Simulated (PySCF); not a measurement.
# C₇H₁₈GeN₂: vibronic structure

Aim: compute the vibronic structure of C₇H₁₈GeN₂ (`CC[N]([GeH3])/N=C(\C)C(C)C`).

Computed with PySCF 2.14.0 and routines of our own; the level stands in each step. Atoms count from 0.

## 1. The system as given

28 atoms, charge 0, multiplicity 1; geometry from: GFN2-xTB.

## 2. Vibronic structure: TDDFT CAM-B3LYP/6-31G*

Job settings and geometry (Å):

```
{"job": {"kind": "vib", "xc": "CAM-B3LYP", "basis": "6-31G*", "tda": false}, "charge": 0, "multiplicity": 1}
C      3.168474    -1.134244    -0.501905
C      2.519824     0.118430    -1.077816
N      1.477470     0.651637    -0.207141
Ge     2.101823     1.594011     1.261186
N      0.313183     0.034052    -0.482400
C     -0.790675     0.147597     0.127463
C     -1.077578     0.986884     1.340340
C     -1.924104    -0.657562    -0.468031
C     -3.097713     0.241024    -0.860613
C     -2.377480    -1.761609     0.489724
H      3.917176    -1.525573    -1.186135
H      2.409485    -1.894724    -0.333960
H      3.646952    -0.901699     0.450284
H      3.276160     0.893317    -1.232829
H      2.052989    -0.114039    -2.037293
H      1.251438     2.789626     1.565091
H      2.258766     0.769266     2.518563
H      3.464530     2.041794     0.824585
H     -2.039533     0.728950     1.772684
H     -1.090910     2.043625     1.069404
H     -0.306457     0.837985     2.101752
H     -1.528246    -1.129132    -1.372407
H     -3.549242     0.701895     0.014832
H     -3.861576    -0.343229    -1.369184
H     -2.762059     1.028266    -1.531630
H     -3.141844    -2.375275     0.018163
H     -1.537101    -2.399433     0.753603
H     -2.794653    -1.344484     1.403656
```

Level: TDDFT CAM-B3LYP/6-31G* vertical-gradient vibronic structure (displaced harmonic oscillators, Condon), gas phase.

Launch:

```sh
$ OMP_NUM_THREADS=1 python excited_run.py task.json out
```

This one command runs all jobs of the session in turn.

Output:

```text
final grid: 98416 points
cycle   1  E = -2463.5749821633  dE =  7.177e-01  |g| = 5.543e-01  |ddm| = 4.733e+00
cycle   2  E = -2463.5976428050  dE = -2.266e-02  |g| = 5.151e-01  |ddm| = 9.225e-01
cycle   3  E = -2463.6375672974  dE = -3.992e-02  |g| = 6.782e-02  |ddm| = 4.302e-01
cycle   4  E = -2463.6379677073  dE = -4.004e-04  |g| = 5.068e-02  |ddm| = 8.901e-02
cycle   5  E = -2463.6385346573  dE = -5.670e-04  |g| = 9.492e-03  |ddm| = 5.380e-02
cycle   6  E = -2463.6385538361  dE = -1.918e-05  |g| = 2.493e-03  |ddm| = 1.037e-02
cycle   7  E = -2463.6385552544  dE = -1.418e-06  |g| = 7.906e-04  |ddm| = 3.201e-03
cycle   8  E = -2463.6385554068  dE = -1.524e-07  |g| = 3.339e-04  |ddm| = 1.419e-03
cycle   9  E = -2463.6385554338  dE = -2.698e-08  |g| = 9.186e-05  |ddm| = 4.058e-04
cycle  10  E = -2463.6385554361  dE = -2.326e-09  |g| = 1.811e-05  |ddm| = 1.570e-04
cycle  11  E = -2463.6385554362  dE = -1.291e-10  |g| = 6.742e-06  |ddm| = 4.085e-05
converged SCF energy = -2463.6385554362

Singlet excitations (eV, f): 5.446 (0.0125)  5.819 (0.2164)  5.933 (0.1121)  6.961 (0.0135)  7.087 (0.0100)  7.172 (0.1854)

State S1  5.4461 eV  f = 0.01249  H->L 0.92
  relaxed dipole 6.636 D, largest gradient of the excitation energy 0.0879 Eh/bohr
  mode    cm-1        S   lambda/meV  Raman
   21    558.0    6.4160     443.8   1.000
   15    321.8    5.8770     234.4   0.305
   18    474.6    1.6588      97.6   0.187
   11    231.9    2.3132      66.5   0.062
   60   1720.9    0.2807      59.9   0.416
   29    933.1    0.3637      42.1   0.159
   31    954.6    0.3416      40.4   0.156
   17    429.1    0.6337      33.7   0.058
    7    181.8    1.3970      31.5   0.023
   14    311.2    0.7826      30.2   0.038
   35   1046.4    0.2316      30.1   0.127
    4    110.4    1.4717      20.1   0.009
  reorganisation energy 1.2686 eV, total S 24.049, 0-0 4.1776 eV

State S2  5.8189 eV  f = 0.21635  H->L+1 0.66, H-1->L+1 0.24
  relaxed dipole 1.667 D, largest gradient of the excitation energy 0.0937 Eh/bohr
  mode    cm-1        S   lambda/meV  Raman
   60   1720.9    0.8672     185.0   1.000
    4    110.4    6.4665      88.5   0.031
   18    474.6    1.0025      59.0   0.088
   34   1001.2    0.2127      26.4   0.083
   11    231.9    0.6586      18.9   0.014
   28    845.6    0.1414      14.8   0.039
   17    429.1    0.2600      13.8   0.019
   47   1374.1    0.0692      11.8   0.051
   33    979.4    0.0753       9.1   0.028
   20    529.5    0.1253       8.2   0.014
   16    370.1    0.1747       8.0   0.009
   39   1138.1    0.0540       7.6   0.027
  reorganisation energy 0.5364 eV, total S 11.327, 0-0 5.2825 eV

State S6  7.1722 eV  f = 0.18545  H-1->L 0.68, H->L+4 0.14
  relaxed dipole 7.214 D, largest gradient of the excitation energy 0.0815 Eh/bohr
  mode    cm-1        S   lambda/meV  Raman
   15    321.8    6.0122     239.8   0.689
   23    615.6    2.3837     181.9   1.000
   21    558.0    1.8094     125.2   0.624
   31    954.6    0.7877      93.2   0.795
   35   1046.4    0.6464      83.9   0.783
   25    806.1    0.7361      73.6   0.530
   17    429.1    1.3582      72.3   0.277
    5    127.0    4.3765      68.9   0.078
   29    933.1    0.5589      64.7   0.539
   16    370.1    0.8618      39.5   0.131
   41   1189.3    0.2600      38.3   0.407
   28    845.6    0.2170      22.7   0.172
  reorganisation energy 1.2363 eV, total S 23.729, 0-0 5.9359 eV

State T1  3.9233 eV  f = 0.00000  H->L+1 0.77, H->L 0.10
  relaxed dipole 2.259 D, largest gradient of the excitation energy 0.1850 Eh/bohr
  mode    cm-1        S   lambda/meV  Raman
   60   1720.9    3.5890     765.8   1.000
   18    474.6    0.4157      24.5   0.009
   21    558.0    0.2362      16.3   0.007
   24    777.2    0.1501      14.5   0.009
   11    231.9    0.4888      14.1   0.002
   23    615.6    0.1680      12.8   0.006
    4    110.4    0.7931      10.9   0.001
   47   1374.1    0.0581       9.9   0.010
   25    806.1    0.0921       9.2   0.006
    5    127.0    0.4666       7.3   0.001
   36   1075.0    0.0544       7.2   0.006
   12    244.5    0.2179       6.6   0.001
  reorganisation energy 0.9472 eV, total S 7.823, 0-0 2.9761 eV
  absorption maximum 3.900 eV, width 0.985 eV
```

It took 2.8 min on 1 thread of Arm Neoverse V1, shared host; peak memory 1.6 GiB.

Orbitals, density, ELF and potential are computed afterwards from the orbital file.

Frontier orbitals at CAM-B3LYP/6-31G*, with the share of their density that lies nearest to each atom:

```tsv
orbital	energy (eV)	lies on
HOMO	-6.73	N2 43 %; C5 22 %; N4 11 %
LUMO	1.89	H15, H16 about 20 % each; H17 16 %; Ge3 13 %
```

ELF in a plane through or near 8 of the atoms.

Ten even steps from ' ' (0.00) to '@' (1.00):
```
                                                        
                                                        
                  --++==                                
                --@@@@@@++                              
          ......++@@@@@@##  ..####--                    
      ..%%@@%%++==##@@@@--  %%@@@@**..                  
      **@@@@@@##....--**..  %%@@@@**..    ..::          
      **@@@@@@%%..::..::    --**++--    ##@@@@==        
      ..++####++::==%%##..  --**++..  ++@@@@@@++        
                ..**::--****##::++==::++%%@@++..        
            --++==%%##++--==##==%%**==@@++++==::..      
            --##++==::..@@@@**  ++++::**--==##**::      
          ::--##%%==..  ##%%--  @@@@@@::    ::..        
      ..**%%%%==::..      ..  ..@@@@@@..                
      ::%%@@@@++..            ..%%%%++                  
        ==%%##--                                        
                                                        
                                                        
                                                        
                                                        
```
The map spans 12.9 Å across and 11.2 Å up, centred on the molecule. Atoms in the plane (x, y in Å): N2 (-1.5, 0.2), N4 (-0.3, -0.4), C7 (2.0, -0.7), H15 (-1.6, 3.0), H17 (-3.7, 1.7), H19 (0.9, 2.3), H21 (1.6, -1.6), H22 (3.4, 0.8).

log10 of the density (e/Å³) in the same plane.

Ten even steps from ' ' (-4.0) to '@' (1.9):
```
                                                        
                  ......                                
              ..::::--::::..                            
          ..::::--======--::::::::::..                  
      ..::----====++****==--======--::..                
    ..::--==++++++******====++**++==--::::....          
    ..--==++**********++====++****++==------::::        
    ::--==++******##**++====++****++====++++==--::      
    ..::--==++++++******++++++****++==++****++--::..    
      ::----==++++##%%##****####****++******++==::..    
      ..--==++****########@@##****####******++==--::    
      ::--==++**##****++**##**++**####**++++++==--::    
    ..::--==++******++==++++++==**##**++======--::..    
    ..--==++++++++++==--------==++**++==----::::..      
    ..::--==++++==----::....::::--==----::::..          
      ::----==----::::..      ..::::::..                
        ..::::::....                                    
                                                        
                                                        
                                                        
```
The map spans 12.9 Å across and 11.2 Å up, centred on the molecule. Atoms in the plane (x, y in Å): N2 (-1.5, 0.2), N4 (-0.3, -0.4), C7 (2.0, -0.7), H15 (-1.6, 3.0), H17 (-3.7, 1.7), H19 (0.9, 2.3), H21 (1.6, -1.6), H22 (3.4, 0.8).

On the surface of density 0.002 e/bohr³ the electrostatic potential runs from -1.34 V near N4 to 0.74 V near H18.

## 3. Results

```
                                                                                        quantity                      value
S1: vertical, reorganisation, 0-0, total S (step 2, TDDFT CAM-B3LYP/6-31G*, modes from GFN2-xTB)  5.45, 1.27, 4.18 eV; 24.0
S2: vertical, reorganisation, 0-0, total S (step 2, TDDFT CAM-B3LYP/6-31G*, modes from GFN2-xTB)  5.82, 0.54, 5.28 eV; 11.3
S6: vertical, reorganisation, 0-0, total S (step 2, TDDFT CAM-B3LYP/6-31G*, modes from GFN2-xTB)  7.17, 1.24, 5.94 eV; 23.7
                                                           surface potential, least and greatest         -1.34 V and 0.74 V
```

Steps that list no spin-orbit terms leave them out, which matters at and beside the heavy atoms. In step 2 the harmonic model is doubtful. Where the total S runs above about 15, the geometry moves far on excitation and the harmonic model is stretched, so its 0-0 value is in doubt. The vibronic model keeps the ground-state modes (from xTB) and shifts them along the gradient alone, so it can miss much of the relaxation that a full optimisation finds.
